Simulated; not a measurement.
# Cd3SeS2: a closer look at a trial structure, part 4 of 4

The task, for Cd3SeS2: compute bands, density of states and charges, tighten the relaxation and test it by its phonons.

DFT PBE, scalar-relativistic, plane waves, PAW.

## 6. Phonons on a q mesh

File input.yaml:

```yaml
crystal:
  lattice:
    - [4.2569771055, 0.0, 0.0]
    - [-2.1284885527, 3.6866503167, 0.0]
    - [0.0, 0.0, 20.8237044252]
  atoms:
    - { symbol: Cd, position: [0.6666666667, 0.3333333333, 0.0069986] }
    - { symbol: Cd, position: [0.6666666667, 0.3333333333, 0.3307705137] }
    - { symbol: Cd, position: [0.6666666667, 0.3333333333, 0.6689928125] }
    - { symbol: Cd, position: [0.0, 0.0, 0.1687773604] }
    - { symbol: Cd, position: [0.0, 0.0, 0.4927638605] }
    - { symbol: Cd, position: [0.0, 0.0, 0.8307857966] }
    - { symbol: Se, position: [0.0, 0.0, 0.6217543478] }
    - { symbol: Se, position: [0.0, 0.0, 0.9597679666] }
    - { symbol: S, position: [0.6666666667, 0.3333333333, 0.1303223847] }
    - { symbol: S, position: [0.6666666667, 0.3333333333, 0.4543749741] }
    - { symbol: S, position: [0.6666666667, 0.3333333333, 0.7923269008] }
    - { symbol: S, position: [0.0, 0.0, 0.2923634823] }
basis:
  ecutwfc: 420
kpoints:
  mp_grid: { grid: [6, 6, 2] }
hamiltonian:
  xc: pbe
scf:
  occupations: { method: fixed }
output:
  eigenvalues: true
phonons:
  method: dfpt
  dielectric: true
  rigid_motions: translations
  qmesh: [2, 2, 1]
  temperatures: { t_max: 1000, t_step: 100 }
  qpath:
    path:
      - [[0.0, 0.0, 0.0], [0.5, 0.0, 0.0], [0.33333333, 0.33333333, 0.0], [0.0, 0.0, 0.0], [0.0, 0.0, 0.5], [0.5, 0.0, 0.5], [0.33333333, 0.33333333, 0.5], [0.0, 0.0, 0.5]]
      - [[0.5, 0.0, 0.5], [0.5, 0.0, 0.0]]
      - [[0.33333333, 0.33333333, 0.5], [0.33333333, 0.33333333, 0.0]]
    npoints: 8
```

Command:

```console
$ dft run input.yaml --threads 4 --pin off --max-ram 8192MiB --backend cpu --events-out ev --progress --plain --runs-dir out
```

Log:

```text
Warning: phonons: the dynamical matrix that this run interpolates holds no multipole term above the dipole-dipole one, and a site of this crystal is no centre of inversion, so its interpolated transverse optical and acoustic branches and sound speeds can stay off near Gamma, and the density of states and the thermodynamics with them. What a run solves at a wave vector of phonons.qpoints, Gamma apart, where the deck admits one, is free of this, and under fd what a larger phonons.supercell samples
Warning: RAYON_NUM_THREADS=4 ignored (pool sized by the plan → 4); use --threads N
Engine: dft, aarch64-unknown-linux-gnu
Pseudopotentials: kind: paw
Pseudopotential: Cd, paw, valence charge 20, recommended cutoff 420 eV (normal), Cd.paw
Pseudopotential: Se, paw, valence charge 16, recommended cutoff 420 eV (normal), Se.paw
Pseudopotential: S, paw, valence charge 6, recommended cutoff 420 eV (normal), S.paw
Functional definition: PBE
  parameter kappa = 0.804
  parameter beta = 0.06672455060314922
  exchange = pbe_x(kappa = kappa, mu = beta*pi^2/3)
  correlation = pbe_c(beta = beta)
Crystal: 12 atoms, lattice volume = 326.807 Å³
Basis set: ecut = 420 eV, 6351 PW (Γ), exchange–correlation on 60×60×288 points (8 copies of the dense FFT grid, shifted against one another)
Bands: 106, of which v1, the nominal top of the filled ones, is band 88 counted from 1 (87 counted from 0)
Symmetry: 6 space group operations
k-points: 26 of 72 (irreducible under 2 space group operations, time reversal used)
Non-local potential: Cd, projectors of the file, l = 0: 3, l = 1: 2, l = 2: 2, l = 3: 1
Non-local potential: Se, projectors of the file, l = 0: 2, l = 1: 2, l = 2: 3, l = 3: 1
Non-local potential: S, projectors of the file, l = 0: 2, l = 1: 2, l = 2: 2
PAW form: soft (Blöchl's): semilocal exchange-correlation on the pseudo side does not see the compensation charge
PAW one-centre angular grid: Cd, 590 points (default); XC on 64 Gauss nodes
PAW one-centre angular grid: Se, 590 points (default); XC on 64 Gauss nodes
PAW one-centre angular grid: S, 110 points (default); XC on 64 Gauss nodes
Initial density: superposition of atomic densities (neutral atoms: chi_scale 0, normalization atom), corrected by the library's trained network
Initial wavefunctions: pseudopotential atomic-orbital guess
Functional: x = pbe(κ = 0.804, μ = 0.2195149727645171), c = pbe(β = 0.06672455060314922)
SCF iter   1: F=—  HF=-64080.820834 eV  |F-HF|=—  |Δ(HF+E_count)|=         —  Δρ=7.51e-4  dr2=4.22e-3  ethr=1.77e-3  ⟨swp⟩=5.0  Hψ=8144  notcnv=0  defer=400
preconditioner: auto → Resta (q_TF=auto, 2.461 Å⁻¹)  ε∞=4.5  [insulator: Δε(μ)=0.693 eV  Ē_g=11.393 eV  n_scr=82 (ndim 8)  ℏωp=21.3 eV  f_vac=0.169  ε∞_Penn≈4.5]
SCF iter   2: F=—  HF=-64080.824720 eV  |F-HF|=—  |Δ(HF+E_count)|=   3.89e-3  Δρ=3.82e-4  dr2=8.68e-4  ethr=2.40e-6  ⟨swp⟩=2.0  Hψ=4628  notcnv=0  defer=416
SCF iter   3: F=—  HF=-64080.824849 eV  |F-HF|=—  |Δ(HF+E_count)|=   1.29e-4  Δρ=1.40e-4  dr2=8.19e-5  ethr=4.93e-7  ⟨swp⟩=2.0  Hψ=4164  notcnv=0  defer=416
SCF iter   4: F=—  HF=-64080.824904 eV  |F-HF|=—  |Δ(HF+E_count)|=   5.53e-5  Δρ=6.43e-5  dr2=1.89e-5  ethr=4.65e-8  ⟨swp⟩=2.1  Hψ=3849  notcnv=0  defer=308
SCF iter   5: F=—  HF=-64080.824929 eV  |F-HF|=—  |Δ(HF+E_count)|=   2.47e-5  Δρ=1.82e-5  dr2=1.93e-6  ethr=1.07e-8  ⟨swp⟩=2.0  Hψ=3858  notcnv=0  defer=307
SCF iter   6: F=—  HF=-64080.824646 eV  |F-HF|=—  |Δ(HF+E_count)|=   2.84e-4  Δρ=8.06e-6  dr2=2.44e-7  ethr=1.10e-9  ⟨swp⟩=2.0  Hψ=4113  notcnv=0  defer=307
SCF iter   7: F=—  HF=-64080.824646 eV  |F-HF|=—  |Δ(HF+E_count)|=   3.27e-7  Δρ=3.30e-6  dr2=4.92e-8  ethr=1.39e-10  ⟨swp⟩=2.0  Hψ=4521  notcnv=0  defer=307
SCF iter   8: F=—  HF=-64080.824646 eV  |F-HF|=—  |Δ(HF+E_count)|=   6.31e-8  Δρ=9.86e-7  dr2=4.90e-9  ethr=2.79e-11  ⟨swp⟩=2.0  Hψ=4113  notcnv=0  defer=307
SCF iter   9: F=—  HF=-64080.824646 eV  |F-HF|=—  |Δ(HF+E_count)|=   7.58e-9  Δρ=3.61e-7  dr2=6.61e-10  ethr=2.78e-12  ⟨swp⟩=2.0  Hψ=4113  notcnv=0  defer=307
SCF iter  10: F=-64080.824646 eV  HF=-64080.824646 eV  |F-HF|=7.28e-11  |Δ(HF+E_count)|=   1.31e-9  Δρ=1.32e-7  dr2=7.07e-11  ethr=1.00e-12  ⟨swp⟩=12.9  Hψ=16428  notcnv=0
SCF 1 converged in 10 iterations: F = -64080.824646 eV  dr2 = 7.07e-11
NSCF: frozen V_eff on 14 k-points
NSCF: frozen V_eff on 14 k-points
DFPT response loops at q = (0, 0, 0) (fractional): preconditioner auto → none (the input reference at scf.mixing.eps_inf says where Resta's filter doesn't serve); β = 0.50; Anderson in place of MSR1
DFPT response loops at Γ: preconditioner auto → none (the input reference at scf.mixing.eps_inf says where Resta's filter doesn't serve); β = 0.50; Broyden in place of MSR1
── the response to a field inside a basis, on 8×8×2 k-points: an SCF that follows is theirs, and a resumed run solves both again ──
Bands: 89, of which v1, the nominal top of the filled ones, is band 88 counted from 1 (87 counted from 0)
k-points: 36 of 128 (irreducible under 2 space group operations, time reversal used)
Initial density: handed on by an earlier stage of this run
Initial wavefunctions: pseudopotential atomic-orbital guess (no wavefunctions were taken with the density)
Eigensolver: Dense (36 Hₖ)
SCF iter   1: F=—  HF=-64080.366065 eV  |F-HF|=—  |Δ(HF+E_count)|=         —  Δρ=6.48e-4  dr2=4.51e-4  ethr=1.00e-1
preconditioner: auto → Resta (q_TF=auto, 2.461 Å⁻¹)  ε∞=6.5  [insulator: Δε(μ)=1.183 eV  Ē_g=9.105 eV  n_scr=82 (ndim 8)  ℏωp=21.3 eV  f_vac=0.168  ε∞_Penn≈6.5]
SCF iter   2: F=—  HF=-64080.366142 eV  |F-HF|=—  |Δ(HF+E_count)|=   7.74e-5  Δρ=3.17e-4  dr2=1.22e-4  ethr=2.56e-7
SCF iter   3: F=—  HF=-64080.366214 eV  |F-HF|=—  |Δ(HF+E_count)|=   7.13e-5  Δρ=8.12e-5  dr2=1.57e-5  ethr=6.91e-8
SCF iter   4: F=—  HF=-64080.366218 eV  |F-HF|=—  |Δ(HF+E_count)|=   3.98e-6  Δρ=1.56e-5  dr2=1.37e-6  ethr=8.94e-9
SCF iter   5: F=—  HF=-64080.366219 eV  |F-HF|=—  |Δ(HF+E_count)|=   9.91e-7  Δρ=6.34e-6  dr2=2.22e-7  ethr=7.77e-10
SCF iter   6: F=-64080.366219 eV  HF=-64080.366219 eV  |F-HF|=2.73e-8  |Δ(HF+E_count)|=   3.22e-7  Δρ=1.88e-6  dr2=1.82e-8  ethr=1.26e-10
SCF 1 converged in 6 iterations: F = -64080.366219 eV  dr2 = 1.82e-8
DFPT response loops at Γ: mixed as the last ones told, above
WARN: field response: inside a basis, on 8×8×2 points, no mesh in reach settles it: take ε∞, Z* and everything formed from them with what they may err, as stated (eps_inf_uncertainty, zstar_uncertainty_e), and compare with field_mesh: kpoints on a denser kpoints.mp_grid
WARN: field response: ε∞ stands inside a basis, on 8×8×2 points; the force constants stand on the 6×6×2 k-mesh, whose period is 9.37 times the interband length at k = (0.0000, 0.0000, 0.0000), direct gap 0.710 eV, under 14: take them and everything formed from them as unconverged, and compare with a denser kpoints.mp_grid
NSCF: frozen V_eff on 14 k-points
NSCF: frozen V_eff on 52 k-points
DFPT response loops at q = (0, -0.5, 0) (fractional): preconditioner auto → none (the input reference at scf.mixing.eps_inf says where Resta's filter doesn't serve); β = 0.50; Anderson in place of MSR1
```

Wall time 43 min (4 threads of Arm Neoverse V2, shared host).

The run hit its time limit, so its numbers aren't used.

## 7. Zone-centre modes

Changes to input.yaml since step 6:

```diff
@@ -32,9 +32 @@
   rigid_motions: translations
-  qmesh: [2, 2, 1]
-  temperatures: { t_max: 1000, t_step: 100 }
-  qpath:
-    path:
-      - [[0.0, 0.0, 0.0], [0.5, 0.0, 0.0], [0.33333333, 0.33333333, 0.0], [0.0, 0.0, 0.0], [0.0, 0.0, 0.5], [0.5, 0.0, 0.5], [0.33333333, 0.33333333, 0.5], [0.0, 0.0, 0.5]]
-      - [[0.5, 0.0, 0.5], [0.5, 0.0, 0.0]]
-      - [[0.33333333, 0.33333333, 0.5], [0.33333333, 0.33333333, 0.0]]
-    npoints: 8
```

Command:

```console
$ dft run input.yaml --threads 4 --pin off --max-ram 8192MiB --backend cpu --events-out ev --progress --plain --runs-dir out
```

Log:

```text
Warning: RAYON_NUM_THREADS=4 ignored (pool sized by the plan → 4); use --threads N
[... 10 set-up lines as earlier in the session ...]
Crystal: 12 atoms, lattice volume = 326.807 Å³
Basis set: ecut = 420 eV, 6351 PW (Γ), exchange–correlation on 60×60×288 points (8 copies of the dense FFT grid, shifted against one another)
Bands: 106, of which v1, the nominal top of the filled ones, is band 88 counted from 1 (87 counted from 0)
[... 1 set-up line as earlier in the session ...]
k-points: 26 of 72 (irreducible under 2 space group operations, time reversal used)
[... 10 set-up lines as earlier in the session ...]
SCF iter   1: F=—  HF=-64080.820834 eV  |F-HF|=—  |Δ(HF+E_count)|=         —  Δρ=7.51e-4  dr2=4.22e-3  ethr=1.77e-3  ⟨swp⟩=5.0  Hψ=8144  notcnv=0  defer=400
preconditioner: auto → Resta (q_TF=auto, 2.461 Å⁻¹)  ε∞=4.5  [insulator: Δε(μ)=0.693 eV  Ē_g=11.393 eV  n_scr=82 (ndim 8)  ℏωp=21.3 eV  f_vac=0.169  ε∞_Penn≈4.5]
SCF iter   2: F=—  HF=-64080.824720 eV  |F-HF|=—  |Δ(HF+E_count)|=   3.89e-3  Δρ=3.82e-4  dr2=8.68e-4  ethr=2.40e-6  ⟨swp⟩=2.0  Hψ=4628  notcnv=0  defer=416
SCF iter   3: F=—  HF=-64080.824849 eV  |F-HF|=—  |Δ(HF+E_count)|=   1.29e-4  Δρ=1.40e-4  dr2=8.19e-5  ethr=4.93e-7  ⟨swp⟩=2.0  Hψ=4164  notcnv=0  defer=416
SCF iter   4: F=—  HF=-64080.824904 eV  |F-HF|=—  |Δ(HF+E_count)|=   5.53e-5  Δρ=6.43e-5  dr2=1.89e-5  ethr=4.65e-8  ⟨swp⟩=2.1  Hψ=3849  notcnv=0  defer=308
SCF iter   5: F=—  HF=-64080.824929 eV  |F-HF|=—  |Δ(HF+E_count)|=   2.47e-5  Δρ=1.82e-5  dr2=1.93e-6  ethr=1.07e-8  ⟨swp⟩=2.0  Hψ=3858  notcnv=0  defer=307
SCF iter   6: F=—  HF=-64080.824646 eV  |F-HF|=—  |Δ(HF+E_count)|=   2.84e-4  Δρ=8.06e-6  dr2=2.44e-7  ethr=1.10e-9  ⟨swp⟩=2.0  Hψ=4113  notcnv=0  defer=307
SCF iter   7: F=—  HF=-64080.824646 eV  |F-HF|=—  |Δ(HF+E_count)|=   3.27e-7  Δρ=3.30e-6  dr2=4.92e-8  ethr=1.39e-10  ⟨swp⟩=2.0  Hψ=4521  notcnv=0  defer=307
SCF iter   8: F=—  HF=-64080.824646 eV  |F-HF|=—  |Δ(HF+E_count)|=   6.31e-8  Δρ=9.86e-7  dr2=4.90e-9  ethr=2.79e-11  ⟨swp⟩=2.0  Hψ=4113  notcnv=0  defer=307
SCF iter   9: F=—  HF=-64080.824646 eV  |F-HF|=—  |Δ(HF+E_count)|=   7.58e-9  Δρ=3.61e-7  dr2=6.61e-10  ethr=2.78e-12  ⟨swp⟩=2.0  Hψ=4113  notcnv=0  defer=307
SCF iter  10: F=-64080.824646 eV  HF=-64080.824646 eV  |F-HF|=7.28e-11  |Δ(HF+E_count)|=   1.31e-9  Δρ=1.32e-7  dr2=7.07e-11  ethr=1.00e-12  ⟨swp⟩=12.9  Hψ=16428  notcnv=0
SCF 1 converged in 10 iterations: F = -64080.824646 eV  dr2 = 7.07e-11
DFPT response loops at Γ: preconditioner auto → none (the input reference at scf.mixing.eps_inf says where Resta's filter doesn't serve); β = 0.50; Broyden in place of MSR1
Step cancelled. What follows is not a result of the run: it is the report of the last solve that finished, which converged after 10 SCF iterations.
Free energy (F): -64080.824646 eV
Harris-Foulkes:  -64080.824646 eV  (|F-HF|=7.28e-11)
Internal energy: -64080.824646 eV  (E = F + TS)
E sigma→0 (E₀):  -64080.824646 eV
Fermi energy:    6.609872 eV
--- Per-component energies (eV) ---
  E_band       = -3907.190036
  E_kinetic    = 3688.926937
  E_local      = -30503.480272  (includes V_loc(G=0)·N_el)
  E_nonlocal   = -875.563449
  E_hartree    = 14240.246274
  E_xc         = -1654.601876
  E_vxc        = -1872.101434  (∫ρ·V_xc dr)
  E_paw        = -30725.390675  (= ΣΔE_a)
  E_vpaw       = -2825.463481  (= ΣTr[D̂ρ^β])
  E_aug_tail   = -0.001154  (compensation charges beyond the density's cutoff)
  E_ewald      = -18250.960431
  E_smearing   = -0.000000  (= −TS)
  E_closure    = -0.000000  (closes the sum)
  Σ components = -64080.824646   (vs F -64080.824646, Δ=0.00e0)
--- Band table (eV; the first three rows and the last of 26) ---
  k-point 0: bands = ["-94.9561", "-94.9501", "-94.9232", "-94.9177", "-94.8611", "-94.8301", "-56.0361", "-56.0222", "-56.0222", "-56.0218", "-56.0215", "-56.0215", "-56.0032", "-55.9893", "-55.9893", "-55.9893", "-55.9891", "-55.9891", "-55.9353", "-55.9353", "-55.9226", "-55.9043", "-55.9043", "-55.8916", "-39.8785", "-39.8731", "-39.8731", "-39.8613", "-39.8613", "-39.8468", "-39.8415", "-39.8415", "-39.8297", "-39.8297", "-5.7348", "-5.6413", "-5.6310", "-5.4589", "-5.4431", "-5.3531", "-1.2254", "-1.2254", "-1.2105", "-1.2105", "-1.2032", "-1.1940", "-1.1940", "-1.1610", "-1.1610", "-1.1274", "-1.1022", "-1.0874", "-1.0874", "-1.0562", "-1.0562", "-0.8786", "-0.8786", "-0.8665", "-0.8665", "-0.8426", "-0.8426", "-0.8178", "-0.8065", "-0.8065", "-0.7908", "-0.7730", "-0.7730", "-0.7441", "-0.7441", "-0.5047", "2.3296", "3.1566", "3.2094", "4.8541", "4.9185", "5.6075", "5.6075", "5.7905", "5.7905", "5.8293", "5.8293", "6.1061", "6.1061", "6.3564", "6.5172", "6.5172", "6.6099", "6.6099", "7.3203", "8.5460", "8.5852", "8.8807", "9.1226", "9.1919", "12.2373", "12.3913", "12.6688", "12.6688", "12.8107", "12.8107", "12.8451", "12.8451", "12.9319", "13.0135", "13.0810", "13.3059"]
  k-point 1: bands = ["-94.9561", "-94.9501", "-94.9232", "-94.9177", "-94.8611", "-94.8301", "-56.0361", "-56.0222", "-56.0222", "-56.0218", "-56.0215", "-56.0215", "-56.0032", "-55.9893", "-55.9893", "-55.9893", "-55.9891", "-55.9891", "-55.9353", "-55.9353", "-55.9226", "-55.9043", "-55.9043", "-55.8916", "-39.8785", "-39.8731", "-39.8731", "-39.8613", "-39.8613", "-39.8468", "-39.8415", "-39.8415", "-39.8297", "-39.8297", "-5.7208", "-5.6930", "-5.5548", "-5.5312", "-5.3981", "-5.3644", "-1.2254", "-1.2254", "-1.2106", "-1.2106", "-1.1967", "-1.1938", "-1.1938", "-1.1641", "-1.1611", "-1.1611", "-1.0873", "-1.0873", "-1.0562", "-1.0562", "-1.0230", "-0.9589", "-0.8776", "-0.8776", "-0.8682", "-0.8682", "-0.8416", "-0.8416", "-0.8069", "-0.8069", "-0.7729", "-0.7729", "-0.7441", "-0.7441", "-0.6143", "-0.5916", "2.5471", "2.5948", "3.9355", "4.0526", "5.6119", "5.6119", "5.7388", "5.7564", "5.7564", "5.8101", "5.8681", "5.8681", "6.0939", "6.0939", "6.5254", "6.5254", "6.6047", "6.6047", "7.8519", "7.8788", "8.8607", "8.9033", "9.1086", "9.1970", "12.2282", "12.5570", "12.6262", "12.6782", "12.6782", "12.7425", "12.7425", "12.8716", "12.9809", "12.9809", "13.1074", "13.1074"]
  k-point 2: bands = ["-94.9561", "-94.9501", "-94.9232", "-94.9177", "-94.8611", "-94.8301", "-56.0361", "-56.0222", "-56.0222", "-56.0218", "-56.0216", "-56.0215", "-56.0032", "-55.9894", "-55.9894", "-55.9893", "-55.9892", "-55.9892", "-55.9354", "-55.9353", "-55.9226", "-55.9044", "-55.9043", "-55.8916", "-39.8784", "-39.8731", "-39.8731", "-39.8613", "-39.8613", "-39.8468", "-39.8415", "-39.8415", "-39.8297", "-39.8297", "-5.6535", "-5.5692", "-5.5599", "-5.4099", "-5.3957", "-5.3173", "-1.1923", "-1.1903", "-1.1739", "-1.1731", "-1.1564", "-1.1557", "-1.1500", "-1.1225", "-1.1184", "-1.0968", "-1.0667", "-1.0526", "-1.0364", "-1.0215", "-1.0096", "-0.8982", "-0.8904", "-0.8767", "-0.8644", "-0.8588", "-0.8505", "-0.8407", "-0.8072", "-0.8024", "-0.7827", "-0.7694", "-0.7407", "-0.7011", "-0.6766", "-0.4539", "2.4910", "3.1845", "3.2184", "4.4117", "4.4327", "4.7465", "5.0135", "5.1834", "5.2915", "5.3312", "5.5354", "5.5823", "5.7861", "5.8797", "5.9094", "6.1888", "6.2823", "6.4053", "8.4915", "9.2149", "9.2436", "9.6948", "9.9706", "10.0289", "11.8448", "11.9246", "12.0171", "12.0784", "12.1457", "12.9109", "12.9721", "13.0258", "13.1049", "13.2141", "13.2702", "13.5551"]
  k-point 25: bands = ["-94.9561", "-94.9501", "-94.9232", "-94.9177", "-94.8611", "-94.8301", "-56.0361", "-56.0224", "-56.0223", "-56.0218", "-56.0218", "-56.0216", "-56.0031", "-55.9896", "-55.9894", "-55.9894", "-55.9892", "-55.9892", "-55.9356", "-55.9354", "-55.9226", "-55.9046", "-55.9044", "-55.8915", "-39.8784", "-39.8732", "-39.8731", "-39.8613", "-39.8612", "-39.8468", "-39.8416", "-39.8415", "-39.8297", "-39.8296", "-5.3746", "-5.3495", "-5.3056", "-5.2992", "-5.2644", "-5.2385", "-1.1348", "-1.1110", "-1.1082", "-1.0841", "-1.0813", "-1.0605", "-1.0407", "-1.0097", "-0.9996", "-0.9824", "-0.9672", "-0.9396", "-0.9186", "-0.9004", "-0.8909", "-0.8795", "-0.8671", "-0.8530", "-0.8361", "-0.8275", "-0.8123", "-0.8023", "-0.7693", "-0.7403", "-0.5893", "-0.5690", "-0.4846", "-0.4789", "-0.3671", "-0.3538", "2.5657", "2.6257", "2.6371", "2.7553", "3.0794", "3.1351", "4.0698", "4.1699", "4.4161", "4.5213", "4.5616", "4.8033", "5.1853", "5.2696", "5.3004", "5.3648", "5.4465", "5.4864", "10.1128", "10.1662", "10.2089", "10.2408", "10.8027", "10.9488", "11.5436", "11.6270", "11.7867", "12.0482", "12.1897", "12.2905", "12.9658", "13.0475", "13.1137", "13.3097", "13.7797", "13.9116"]
End of that report.
Error: SIGTERM received: cancelled by the caller after 23 completed zone-centre DFPT responses
```

It took 14 min on 4 threads of Arm Neoverse V2, shared host.

The run hit its time limit, so its numbers aren't used.

## 8. What came out

The summary covers parts 1 to 4.

| quantity | value |
| --- | --- |
| gap | 0.71 eV, direct on the path |

In words: The gap is 0.71 eV, with the valence top at Γ and the conduction bottom at Γ on the path. Of the projected weight, the top eV of the valence band is Se 4p (51 %) and S 3p (42 %), and the lowest eV of the conduction band Cd 5s (59 %) and S 3p (16 %).
